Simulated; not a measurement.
# CsAu3: one candidate structure, part 2 of 4

Where does CsAu3 go from the start given, Ni3Sn (D0_19) type (P6_3/mmc, No. 194)?

DFT PBE, scalar-relativistic, plane waves, PAW. Earlier steps stand in the parts before.

## Step 3: A loose first relaxation (candidate A)

Changes to input.yaml since step 2:

```diff
@@ -27 +27,6 @@
   eigenvalues: true
+relax:
+  adjacent_minimum: "off"
+  f_tol: 0.04
+  max_steps: 70
+  cell: { stress_tol: 0.4 }
```

Launch:

```sh
dft run input.yaml --threads 1 --pin off --max-ram 2560MiB --backend cpu --events-out ev --progress --plain --runs-dir out
```

Log:

```text
Warning: RAYON_NUM_THREADS=1 ignored (pool sized by the plan → 1); use --threads N
Engine: dft, x86_64-unknown-linux-gnu
Pseudopotentials: kind: paw
Pseudopotential: Cs, paw, valence charge 9, recommended cutoff 420 eV (normal), Cs.paw
Pseudopotential: Au, paw, valence charge 19, recommended cutoff 420 eV (normal), Au.paw
Functional definition: PBE
  parameter kappa = 0.804
  parameter beta = 0.06672455060314922
  exchange = pbe_x(kappa = kappa, mu = beta*pi^2/3)
  correlation = pbe_c(beta = beta)
Crystal: 8 atoms, lattice volume = 204.299 Å³
Basis set: ecut = 420 eV, 3977 PW (Γ), exchange–correlation on 90×90×72 points (8 copies of the dense FFT grid, shifted against one another)
Bands: 80, of which v1, the nominal top of the filled ones, is band 66 counted from 1 (65 counted from 0)
Symmetry: 24 space group operations
Space group: P63/mmc (ITA 194), of the structure as read, at distance tolerance 5.9e-5 Å
k-points: 9 of 36
Non-local potential: Cs, projectors of the file, l = 0: 3, l = 1: 2, l = 2: 2, l = 3: 2
Non-local potential: Au, projectors of the file, l = 0: 3, l = 1: 2, l = 2: 2, l = 3: 1
PAW form: soft (Blöchl's): semilocal exchange-correlation on the pseudo side does not see the compensation charge
PAW one-centre angular grid: Cs, 194 points (default); XC on 64 Gauss nodes
PAW one-centre angular grid: Au, 590 points (default); XC on 64 Gauss nodes
Initial density: superposition of atomic densities (neutral atoms: chi_scale 0, normalization atom), corrected by the library's trained network
Initial wavefunctions: pseudopotential atomic-orbital guess
Functional: x = pbe(κ = 0.804, μ = 0.2195149727645171), c = pbe(β = 0.06672455060314922)
SCF iter   1: F=—  HF=-90234.063669 eV  |F-HF|=—  |Δ(HF+E_count)|=         —  Δρ=3.84e-3  dr2=2.99e-2  ethr=1.77e-3  ⟨swp⟩=6.6  Hψ=2763  notcnv=0  defer=17
preconditioner: auto → Resta (q_TF=auto, 2.537 Å⁻¹)  ε∞=8.2  [insulator: Δε(μ)=0.112 eV  Ē_g=8.857 eV  σ=0.100 eV  W_gap=0.55  n_scr=58 (ndim 8)  ℏωp=23.8 eV  f_vac=0.000  D(μ)=5.88/eV (n_scr^D=44)  ε∞_Penn≈8.2]
SCF iter   2: F=—  HF=-90234.059423 eV  |F-HF|=—  |Δ(HF+E_count)|=   4.25e-3  Δρ=1.74e-3  dr2=5.32e-3  ethr=2.26e-5  ⟨swp⟩=2.4  Hψ=1176  notcnv=0  defer=24
SCF iter   3: F=—  HF=-90234.058834 eV  |F-HF|=—  |Δ(HF+E_count)|=   5.89e-4  Δρ=4.46e-4  dr2=4.08e-4  ethr=4.03e-6  ⟨swp⟩=2.1  Hψ=1007  notcnv=0  defer=24
SCF iter   4: F=—  HF=-90234.058836 eV  |F-HF|=—  |Δ(HF+E_count)|=   2.40e-6  Δρ=1.00e-4  dr2=2.52e-5  ethr=3.09e-7  ⟨swp⟩=2.0  Hψ=1025  notcnv=0  defer=24
SCF iter   5: F=—  HF=-90234.058700 eV  |F-HF|=—  |Δ(HF+E_count)|=   1.36e-4  Δρ=2.48e-5  dr2=2.17e-6  ethr=1.91e-8  ⟨swp⟩=2.0  Hψ=983  notcnv=0  defer=24
SCF iter   6: F=—  HF=-90234.058701 eV  |F-HF|=—  |Δ(HF+E_count)|=   6.20e-7  Δρ=6.35e-6  dr2=1.28e-7  ethr=1.64e-9  ⟨swp⟩=2.0  Hψ=954  notcnv=0  defer=24
SCF iter   7: F=-90234.058701 eV  HF=-90234.058701 eV  |F-HF|=1.34e-9  |Δ(HF+E_count)|=   4.13e-8  Δρ=1.74e-6  dr2=7.75e-9  ethr=7.58e-11  ⟨swp⟩=10.7  Hψ=3156  notcnv=0
SCF 1 converged in 7 iterations: F = -90234.058701 eV  dr2 = 7.75e-9
relax step   1: F+E_penalty+E_count = -90234.05870107 eV  Δ(F+E_penalty+E_count) = +0.000e0 eV  max|allowed force component| = 7.105e-1 eV/Å  Δτ_max = 0.0000 Å  P = +1.032 GPa  Ω = 204.299 Å³  (7 SCF iters, dr2 threshold 1.00e-7 eV, accepted)
Crystal: 8 atoms, lattice volume = 209.130 Å³
Basis set: ecut = 420 eV, 4087 PW (Γ), exchange–correlation on 90×90×72 points (8 copies of the dense FFT grid, shifted against one another)
Initial density: handed on by an earlier stage of this run
Initial wavefunctions: those handed on with the density
iter 1 solved again at ethr=2.11e-4 eV; its pass at ethr=3.10e-3 eV (dr2=2.79e-1 eV) is discarded
SCF iter   1: F=—  HF=-90234.808871 eV  |F-HF|=—  |Δ(HF+E_count)|=         —  Δρ=1.05e-2  dr2=2.79e-1  ethr=2.11e-4  ⟨swp⟩=2.6  Hψ=3548  notcnv=0
preconditioner: auto → Kerker (q_TF=auto, 2.527 Å⁻¹)  [metal: Δε(μ)=0.079 eV  Ē_g=8.873 eV  σ=0.100 eV  W_gap=0.38  n_scr=70 (ndim 8)  ℏωp=23.5 eV  f_vac=0.000  D(μ)=7.25/eV (n_scr^D=70)]
SCF iter   2: F=—  HF=-90234.765121 eV  |F-HF|=—  |Δ(HF+E_count)|=   4.37e-2  Δρ=5.68e-3  dr2=9.32e-2  ethr=2.11e-4  ⟨swp⟩=1.0  Hψ=720  notcnv=0
SCF iter   3: F=—  HF=-90234.745917 eV  |F-HF|=—  |Δ(HF+E_count)|=   1.92e-2  Δρ=5.86e-4  dr2=7.69e-4  ethr=7.06e-5  ⟨swp⟩=2.0  Hψ=1030  notcnv=0
SCF iter   4: F=—  HF=-90234.745740 eV  |F-HF|=—  |Δ(HF+E_count)|=   1.77e-4  Δρ=1.98e-4  dr2=2.67e-4  ethr=5.82e-7  ⟨swp⟩=2.3  Hψ=1151  notcnv=0
SCF iter   5: F=—  HF=-90234.745708 eV  |F-HF|=—  |Δ(HF+E_count)|=   3.19e-5  Δρ=6.19e-5  dr2=1.58e-5  ethr=2.02e-7  ⟨swp⟩=2.0  Hψ=1006  notcnv=0
SCF iter   6: F=—  HF=-90234.745708 eV  |F-HF|=—  |Δ(HF+E_count)|=   4.33e-7  Δρ=2.17e-5  dr2=1.06e-6  ethr=1.19e-8  ⟨swp⟩=2.0  Hψ=1026  notcnv=0
SCF iter   7: F=-90234.745708 eV  HF=-90234.745708 eV  |F-HF|=2.23e-7  |Δ(HF+E_count)|=   3.00e-9  Δρ=8.86e-6  dr2=3.72e-7  ethr=6.06e-10  ⟨swp⟩=6.9  Hψ=2928  notcnv=0
SCF 2 converged in 7 iterations: F = -90234.745708 eV  dr2 = 3.72e-7
relax step   2: F+E_penalty+E_count = -90234.74570817 eV  Δ(F+E_penalty+E_count) = -6.870e-1 eV  max|allowed force component| = 5.039e-1 eV/Å  Δτ_max = 0.1355 Å  P = -0.255 GPa  Ω = 209.130 Å³  energy of the carried Pulay correction = -8.476e-4 eV  (7 SCF iters, dr2 threshold 8.00e-7 eV, accepted)
Crystal: 8 atoms, lattice volume = 203.115 Å³
Basis set: ecut = 420 eV, 3943 PW (Γ), exchange–correlation on 90×90×72 points (8 copies of the dense FFT grid, shifted against one another)
iter 1 solved again at ethr=8.40e-4 eV; its pass at ethr=3.10e-3 eV (dr2=1.11e0 eV) is discarded
SCF iter   1: F=—  HF=-90234.852542 eV  |F-HF|=—  |Δ(HF+E_count)|=         —  Δρ=1.76e-2  dr2=1.10e0  ethr=8.40e-4  ⟨swp⟩=2.3  Hψ=3418  notcnv=0
preconditioner: auto → Kerker (q_TF=auto, 2.539 Å⁻¹)  [metal: Δε(μ)=0.047 eV  Ē_g=9.048 eV  σ=0.100 eV  W_gap=0.26  n_scr=70 (ndim 8)  ℏωp=23.9 eV  f_vac=0.002  D(μ)=8.12/eV (n_scr^D=70)]
SCF iter   2: F=—  HF=-90234.683471 eV  |F-HF|=—  |Δ(HF+E_count)|=   1.69e-1  Δρ=9.23e-3  dr2=3.70e-1  ethr=8.36e-4  ⟨swp⟩=2.0  Hψ=804  notcnv=0
SCF iter   3: F=—  HF=-90234.608471 eV  |F-HF|=—  |Δ(HF+E_count)|=   7.50e-2  Δρ=1.21e-3  dr2=8.77e-3  ethr=2.81e-4  ⟨swp⟩=2.1  Hψ=1184  notcnv=0  defer=21
SCF iter   4: F=—  HF=-90234.606660 eV  |F-HF|=—  |Δ(HF+E_count)|=   1.81e-3  Δρ=6.83e-4  dr2=2.58e-3  ethr=6.64e-6  ⟨swp⟩=1.4  Hψ=746  notcnv=0  defer=22
SCF iter   5: F=—  HF=-90234.605971 eV  |F-HF|=—  |Δ(HF+E_count)|=   6.89e-4  Δρ=2.71e-4  dr2=3.39e-4  ethr=1.96e-6  ⟨swp⟩=2.1  Hψ=987  notcnv=0  defer=22
SCF iter   6: F=—  HF=-90234.605788 eV  |F-HF|=—  |Δ(HF+E_count)|=   1.84e-4  Δρ=1.06e-4  dr2=2.85e-5  ethr=2.57e-7  ⟨swp⟩=2.0  Hψ=981  notcnv=0  defer=22
SCF iter   7: F=—  HF=-90234.605784 eV  |F-HF|=—  |Δ(HF+E_count)|=   3.22e-6  Δρ=2.54e-5  dr2=1.73e-6  ethr=2.16e-8  ⟨swp⟩=2.1  Hψ=983  notcnv=0  defer=22
SCF iter   8: F=-90234.605785 eV  HF=-90234.605785 eV  |F-HF|=6.46e-9  |Δ(HF+E_count)|=   3.78e-7  Δρ=4.68e-6  dr2=6.01e-8  ethr=6.06e-10  ⟨swp⟩=9.9  Hψ=3392  notcnv=0
SCF 3 converged in 8 iterations: F = -90234.605785 eV  dr2 = 6.01e-8
relax step   3: F+E_penalty+E_count = -90234.60578482 eV  Δ(F+E_penalty+E_count) = +1.399e-1 eV  max|allowed force component| = 1.135e0 eV/Å  Δτ_max = 0.1950 Å  P = +5.738 GPa  Ω = 203.115 Å³  energy of the carried Pulay correction = +2.109e-4 eV  (8 SCF iters, dr2 threshold 8.00e-7 eV, rejected (line search))
[... from here on, the SCF cycles and remarks between the steps are left out ...]
relax step   4: F+E_penalty+E_count = -90234.98687167 eV  Δ(F+E_penalty+E_count) = -2.412e-1 eV  max|allowed force component| = 4.044e-1 eV/Å  Δτ_max = 0.0884 Å  P = -0.044 GPa  Ω = 214.033 Å³  energy of the carried Pulay correction = -1.688e-3 eV  (10 SCF iters, accepted)
relax step   5: F+E_penalty+E_count = -90235.20565745 eV  Δ(F+E_penalty+E_count) = -2.188e-1 eV  max|allowed force component| = 1.869e-2 eV/Å  Δτ_max = 0.0975 Å  P = +1.094 GPa  Ω = 218.138 Å³  energy of the carried Pulay correction = -2.377e-3 eV  (7 SCF iters, dr2 threshold 8.00e-7 eV, accepted)
relax step   6: F+E_penalty+E_count = -90235.64637044 eV  Δ(F+E_penalty+E_count) = -4.407e-1 eV  max|allowed force component| = 1.309e-1 eV/Å  Δτ_max = 0.0597 Å  P = +2.502 GPa  Ω = 218.865 Å³  energy of the carried Pulay correction = -2.497e-3 eV  (7 SCF iters, dr2 threshold 8.00e-7 eV, accepted)
relax step   7: F+E_penalty+E_count = -90236.13387290 eV  Δ(F+E_penalty+E_count) = -4.875e-1 eV  max|allowed force component| = 1.518e0 eV/Å  Δτ_max = 0.1374 Å  P = +4.420 GPa  Ω = 231.841 Å³  energy of the carried Pulay correction = -4.582e-3 eV  (7 SCF iters, dr2 threshold 8.00e-7 eV, accepted)
relax step   8: F+E_penalty+E_count = -90237.02878966 eV  Δ(F+E_penalty+E_count) = -8.949e-1 eV  max|allowed force component| = 1.725e-2 eV/Å  Δτ_max = 0.0195 Å  P = -0.222 GPa  Ω = 244.802 Å³  energy of the carried Pulay correction = -6.545e-3 eV  (7 SCF iters, dr2 threshold 8.00e-7 eV, accepted)
relax step   9: F+E_penalty+E_count = -90237.28152743 eV  Δ(F+E_penalty+E_count) = -2.527e-1 eV  max|allowed force component| = 2.617e-1 eV/Å  Δτ_max = 0.0458 Å  P = -0.087 GPa  Ω = 249.601 Å³  energy of the carried Pulay correction = -7.244e-3 eV  (7 SCF iters, dr2 threshold 8.00e-7 eV, accepted)
relax step  10: F+E_penalty+E_count = -90237.30986904 eV  Δ(F+E_penalty+E_count) = -2.834e-2 eV  max|allowed force component| = 1.044e-1 eV/Å  Δτ_max = 0.0210 Å  P = -0.011 GPa  Ω = 245.429 Å³  energy of the carried Pulay correction = -6.637e-3 eV  (7 SCF iters, dr2 threshold 8.00e-7 eV, accepted)
relax step  11: F+E_penalty+E_count = -90237.31637744 eV  Δ(F+E_penalty+E_count) = -6.508e-3 eV  max|allowed force component| = 1.868e-2 eV/Å  Δτ_max = 0.0125 Å  P = +0.069 GPa  Ω = 242.802 Å³  energy of the carried Pulay correction = -6.250e-3 eV  (6 SCF iters, dr2 threshold 6.81e-7 eV, accepted)
relax step  12: F+E_penalty+E_count = -90237.42973278 eV  Δ(F+E_penalty+E_count) = -1.134e-1 eV  max|allowed force component| = 3.413e-2 eV/Å  Δτ_max = 0.0000 Å  P = +1.003 GPa  Ω = 242.802 Å³  stress off target by 1.42e0 GPa  SCF on the basis re-selected at this cell (its energy is not comparable with the rows above)  (8 SCF iters)
relax step  13: F+E_penalty+E_count = -90237.47312282 eV  Δ(F+E_penalty+E_count) = -4.339e-2 eV  max|allowed force component| = 5.023e-2 eV/Å  Δτ_max = 0.0181 Å  P = +0.654 GPa  Ω = 249.090 Å³  energy of the carried Pulay correction = -1.012e-3 eV  (7 SCF iters, dr2 threshold 8.00e-7 eV, accepted)
relax step  14: F+E_penalty+E_count = -90237.49079243 eV  Δ(F+E_penalty+E_count) = -1.767e-2 eV  max|allowed force component| = 2.619e-2 eV/Å  Δτ_max = 0.0214 Å  P = -0.173 GPa  Ω = 259.922 Å³  energy of the carried Pulay correction = -3.043e-3 eV  (7 SCF iters, dr2 threshold 8.00e-7 eV, accepted)
iter 1 solved again at ethr=1.83e-7 eV; its pass at ethr=3.10e-3 eV (dr2=2.42e-4 eV) is discarded
SCF iter   1: F=—  HF=-90237.481732 eV  |F-HF|=—  |Δ(HF+E_count)|=         —  Δρ=3.70e-4  dr2=2.50e-5  ethr=1.83e-7  ⟨swp⟩=3.1  Hψ=4673  notcnv=0
preconditioner: auto → LDOS  [metal: Δε(μ)=0.092 eV  Ē_g=8.812 eV  σ=0.100 eV  W_gap=0.42  n_scr=68 (ndim 8)  ℏωp=21.1 eV  f_vac=0.147  D(μ)=6.81/eV (n_scr^D=44)  β→1.0]
SCF iter   2: F=—  HF=-90237.492529 eV  |F-HF|=—  |Δ(HF+E_count)|=   1.08e-2  Δρ=3.69e-5  dr2=1.55e-5  ethr=1.89e-8  ⟨swp⟩=2.0  Hψ=1100  notcnv=0
SCF iter   3: F=—  HF=-90237.492528 eV  |F-HF|=—  |Δ(HF+E_count)|=   9.59e-7  Δρ=2.63e-5  dr2=3.01e-6  ethr=1.17e-8  ⟨swp⟩=2.0  Hψ=1026  notcnv=0
SCF iter   4: F=—  HF=-90237.492902 eV  |F-HF|=—  |Δ(HF+E_count)|=   3.75e-4  Δρ=9.02e-6  dr2=3.86e-7  ethr=2.28e-9  ⟨swp⟩=2.0  Hψ=1022  notcnv=0
SCF iter   5: F=—  HF=-90237.492906 eV  |F-HF|=—  |Δ(HF+E_count)|=   3.91e-6  Δρ=3.32e-6  dr2=8.04e-8  ethr=2.92e-10  ⟨swp⟩=2.0  Hψ=1078  notcnv=0
SCF iter   6: F=—  HF=-90237.492906 eV  |F-HF|=—  |Δ(HF+E_count)|=   2.15e-7  Δρ=1.44e-6  dr2=5.66e-9  ethr=6.09e-11  ⟨swp⟩=2.1  Hψ=1040  notcnv=0
SCF iter   7: F=-90237.492906 eV  HF=-90237.492906 eV  |F-HF|=1.30e-9  |Δ(HF+E_count)|=  9.90e-10  Δρ=3.18e-7  dr2=4.81e-10  ethr=3.88e-12  ⟨swp⟩=6.0  Hψ=2493  notcnv=0
SCF 15 converged in 7 iterations: F = -90237.492906 eV  dr2 = 4.81e-10
relax step  15: F+E_penalty+E_count = -90237.49290644 eV  Δ(F+E_penalty+E_count) = -2.114e-3 eV  max|allowed force component| = 2.656e-2 eV/Å  Δτ_max = 0.0000 Å  P = -0.190 GPa  Ω = 259.922 Å³  stress off target by 2.06e-1 GPa  SCF on the basis re-selected at this cell (its energy is not comparable with the rows above)  (7 SCF iters)
basis re-selected at this cell: Δ(F+E_penalty+E_count) = -2.114e-3 eV, ΔP = -0.017 GPa vs the last step (what re-selecting the basis moved, of the pressure what is left beyond the Pulay correction that the steps carried, after the strain that the cell walked since its last selection, with what the two solves' SCF thresholds leave and, on support functions, any second-order correction that the steps lacked; it is no measure of the basis error at this ecutwfc). This SCF's stress stands 2.06e-1 GPa from its target on what of the cell is left free (relax.cell.stress_tol is 4.00e-1 GPa) and its largest allowed force component is 2.66e-2 eV/Å (relax.f_tol is 4.00e-2 eV/Å): within both
SCF converged after 7 iterations
Free energy (F): -90237.492906 eV
Harris-Foulkes:  -90237.492906 eV  (|F-HF|=1.30e-9)
Internal energy: -90237.458948 eV  (E = F + TS)
E sigma→0 (E₀):  -90237.475927 eV
Entropy (-TS):   -0.033958 eV (-4.245 meV/atom)
Fermi energy:    9.074291 eV
--- Per-component energies (eV) ---
  E_band       = -2469.198410
  E_kinetic    = 3916.707158
  E_local      = -24116.095514  (includes V_loc(G=0)·N_el)
  E_nonlocal   = 504.556780
  E_hartree    = 10670.743217
  E_xc         = -1713.657620
  E_vxc        = -1899.378472  (∫ρ·V_xc dr)
  E_paw        = -68375.784417  (= ΣΔE_a)
  E_vpaw       = -2216.487282  (= ΣTr[D̂ρ^β])
  E_aug_tail   = 0.008710  (compensation charges beyond the density's cutoff)
  E_ewald      = -11123.937263
  E_smearing   = -0.033958  (= −TS)
  E_closure    = -0.000000  (closes the sum)
  Σ components = -90237.492906   (vs F -90237.492906, Δ=0.00e0)
--- Forces (eV/Å), atoms counted from 1 ---
  atom   1  Cs     0.00000000    -0.00000000     0.00000000
  atom   2  Cs    -0.00000000     0.00000000    -0.00000000
  atom   3  Au     0.00000000     0.02655891    -0.00000000
  atom   4  Au    -0.02300069     0.01327945    -0.00000000
  atom   5  Au    -0.02300069    -0.01327945    -0.00000000
  atom   6  Au     0.00000000    -0.02655891     0.00000000
  atom   7  Au     0.02300069    -0.01327945     0.00000000
  atom   8  Au     0.02300069     0.01327945     0.00000000
  max |Σ_I F_I| component: 5.20e-18 eV/Å
--- Stress (GPa, compression-positive) ---
       -0.206166       0.000000      -0.000000
       -0.000000      -0.206166       0.000000
       -0.000000       0.000000      -0.157613
  P = ⅓ Tr σ = -0.1900 GPa (-1.900 kbar)
--- Band table (eV; the first three rows and the last of 9) ---
  k-point 0: bands = ["-95.4325", "-95.4269", "-95.4269", "-95.4231", "-95.4222", "-95.4222", "-46.9955", "-46.9463", "-46.9463", "-46.9166", "-46.9166", "-46.9072", "-46.9014", "-46.8987", "-46.8987", "-46.8709", "-46.8643", "-46.8643", "-46.8418", "-46.8307", "-46.8130", "-46.8130", "-46.8076", "-46.8076", "-12.4945", "-12.4803", "0.5454", "0.5454", "0.6664", "0.6664", "0.7169", "0.7723", "2.3084", "4.0526", "4.0850", "4.0850", "4.3881", "4.4007", "4.4557", "4.4557", "4.8467", "5.0260", "5.0260", "5.3190", "5.4871", "5.4871", "5.9514", "5.9514", "6.3599", "6.4550", "6.4550", "6.6182", "6.6182", "6.7517", "6.7715", "6.7715", "6.7786", "6.8069", "6.8069", "7.0674", "7.0674", "7.2817", "7.7776", "7.7776", "8.0367", "9.6603", "9.8139", "9.8139", "10.9062", "11.7965", "13.9546", "13.9546", "13.9760", "14.0235", "14.5663", "14.5663", "14.7631", "14.7631", "14.8807", "15.2473"]
  k-point 1: bands = ["-95.4312", "-95.4262", "-95.4262", "-95.4245", "-95.4229", "-95.4229", "-46.9773", "-46.9618", "-46.9618", "-46.9273", "-46.9273", "-46.9120", "-46.8927", "-46.8859", "-46.8859", "-46.8705", "-46.8505", "-46.8492", "-46.8492", "-46.8448", "-46.8133", "-46.8133", "-46.8089", "-46.8089", "-12.4833", "-12.4732", "0.5410", "0.5585", "0.5899", "0.5899", "0.6829", "0.6829", "2.7849", "3.8872", "3.9796", "3.9796", "4.5461", "4.5974", "4.6182", "4.6182", "5.0834", "5.0834", "5.1918", "5.2050", "5.2050", "5.5736", "5.6446", "6.1090", "6.1090", "6.2467", "6.2467", "6.6224", "6.6224", "6.6446", "6.6446", "6.8477", "6.9555", "6.9555", "7.0591", "7.2106", "7.3790", "7.4185", "7.4185", "7.9490", "7.9490", "8.8635", "10.2044", "10.2044", "10.4299", "11.9318", "12.0023", "12.0023", "12.9307", "12.9307", "14.3532", "14.3532", "14.7428", "15.4694", "15.6940", "15.9981"]
  k-point 2: bands = ["-95.4278", "-95.4278", "-95.4246", "-95.4246", "-95.4246", "-95.4246", "-46.9578", "-46.9578", "-46.9578", "-46.9578", "-46.9374", "-46.9374", "-46.8716", "-46.8716", "-46.8651", "-46.8651", "-46.8533", "-46.8533", "-46.8533", "-46.8533", "-46.8120", "-46.8120", "-46.8120", "-46.8120", "-12.4691", "-12.4691", "0.3755", "0.3755", "0.6669", "0.6669", "0.6669", "0.6669", "3.5515", "3.5515", "4.2695", "4.2695", "4.2695", "4.2695", "4.9504", "4.9504", "5.0692", "5.0692", "5.0692", "5.0692", "5.3598", "5.3598", "6.0058", "6.0058", "6.0058", "6.0058", "6.1405", "6.1405", "6.8364", "6.8364", "6.8364", "6.8364", "7.0384", "7.0384", "7.1073", "7.1073", "7.3547", "7.3547", "7.3547", "7.3547", "9.1596", "9.1596", "9.1596", "9.1596", "11.4814", "11.4814", "11.4814", "11.4814", "11.9521", "11.9521", "15.2519", "15.2519", "15.2519", "15.2519", "15.6399", "15.6399"]
  k-point 8: bands = ["-95.4278", "-95.4278", "-95.4246", "-95.4246", "-95.4246", "-95.4246", "-46.9578", "-46.9578", "-46.9578", "-46.9578", "-46.9374", "-46.9374", "-46.8716", "-46.8716", "-46.8651", "-46.8651", "-46.8533", "-46.8533", "-46.8533", "-46.8533", "-46.8120", "-46.8120", "-46.8120", "-46.8120", "-12.4689", "-12.4689", "0.3679", "0.3679", "0.6451", "0.6451", "0.6760", "0.6760", "3.5084", "3.5084", "4.2847", "4.2847", "4.2959", "4.2959", "5.0065", "5.0065", "5.0916", "5.0916", "5.1004", "5.1004", "5.4803", "5.4803", "5.9556", "5.9556", "6.0733", "6.0733", "6.1240", "6.1240", "6.8247", "6.8247", "6.8699", "6.8699", "6.9600", "6.9600", "7.1344", "7.1344", "7.3129", "7.3129", "7.3255", "7.3255", "8.6485", "8.6485", "9.1772", "9.1772", "11.7437", "11.7437", "11.7577", "11.7577", "12.2221", "12.2221", "14.2218", "14.2218", "14.5534", "14.5534", "16.4111", "16.4111"]
--- Relaxed structure (13 steps of the walk, 12 accepted, 2 SCFs on fresh bases) ---
  F+E_penalty+E_count = -90237.49290644 eV   max|allowed force component| = 2.656e-2 eV/Å   (the final SCF, on the basis selected at the relaxed cell)
  cell:  # Å, volume = 259.9215 Å³
    - [8.030115315000817, 1.4675442452411877e-33, 0.0]
    - [-4.015057657500408, 6.9542838581091875, 0.0]
    - [0.0, 0.0, 4.65444615634437]
  atoms:
    - { symbol: Cs, position: [0.33333333333333337, 0.6666666666666669, 0.25000000000000006] }
    - { symbol: Cs, position: [0.6666666666666667, 0.33333333333333337, 0.7500000000000002] }
    - { symbol: Au, position: [0.8808339359153656, 0.7616678718307313, 0.25000000000000006] }
    - { symbol: Au, position: [0.11916606408463443, 0.8808339359153655, 0.7500000000000002] }
    - { symbol: Au, position: [0.23833212816926902, 0.11916606408463451, 0.25000000000000006] }
    - { symbol: Au, position: [0.11916606408463451, 0.23833212816926902, 0.7500000000000002] }
    - { symbol: Au, position: [0.8808339359153659, 0.11916606408463451, 0.25000000000000006] }
    - { symbol: Au, position: [0.7616678718307313, 0.8808339359153655, 0.7500000000000002] }
```

It took 2.7 min on 1 thread of Intel Xeon Platinum 8488C (Sapphire Rapids), shared host; peak memory 0.59 GiB.

The steps of the relaxation:

| step | energy from step 1 (eV/cell) | largest force component (eV/Å) | pressure (GPa) | volume (Å³) |
| --- | --- | --- | --- | --- |
| 1 | 0.0000 | 0.7105 | 1.03 | 204.30 |
| 2 | -0.6870 | 0.5039 | -0.26 | 209.13 |
| 3 | -0.5471 | 1.1352 | 5.74 | 203.11 |
| 4 | -0.9282 | 0.4044 | -0.04 | 214.03 |
| 5 | -1.1470 | 0.0187 | 1.09 | 218.14 |
| 6 | -1.5877 | 0.1309 | 2.50 | 218.86 |
| 7 | -2.0752 | 1.5176 | 4.42 | 231.84 |
| 8 | -2.9701 | 0.0173 | -0.22 | 244.80 |
| 9 | -3.2228 | 0.2617 | -0.09 | 249.60 |
| 10 | -3.2512 | 0.1044 | -0.01 | 245.43 |
| 11 | -3.2577 | 0.0187 | 0.07 | 242.80 |
| 12 | -3.3710 | 0.0341 | 1.00 | 242.80 |
| 13 | -3.4144 | 0.0502 | 0.65 | 249.09 |
| 14 | -3.4321 | 0.0262 | -0.17 | 259.92 |
| 15 | -3.4342 | 0.0266 | -0.19 | 259.92 |

Step 1 is the start. Steps 12, 15 each repeat the geometry before them on a plane-wave basis chosen anew, so the energy can jump there without any move. Step 3 was tried and not accepted.

|  | before | after | change |
| --- | --- | --- | --- |
| a (Å) | 6.649 | 8.030 | +20.8 % |
| b (Å) | 6.649 | 8.030 | +20.8 % |
| c (Å) | 5.337 | 4.654 | -12.8 % |
| volume (Å³/atom) | 25.54 | 32.49 | +27.2 % |
| shortest distance (Å) | 3.285 | 2.857 | -13.0 % |
| space group (0.01 Å) | P6_3/mmc | P6_3/mmc | same |

The run keeps the 24 symmetry operations of the start, so it could not have lowered the symmetry.

[end of part 2 of 4]
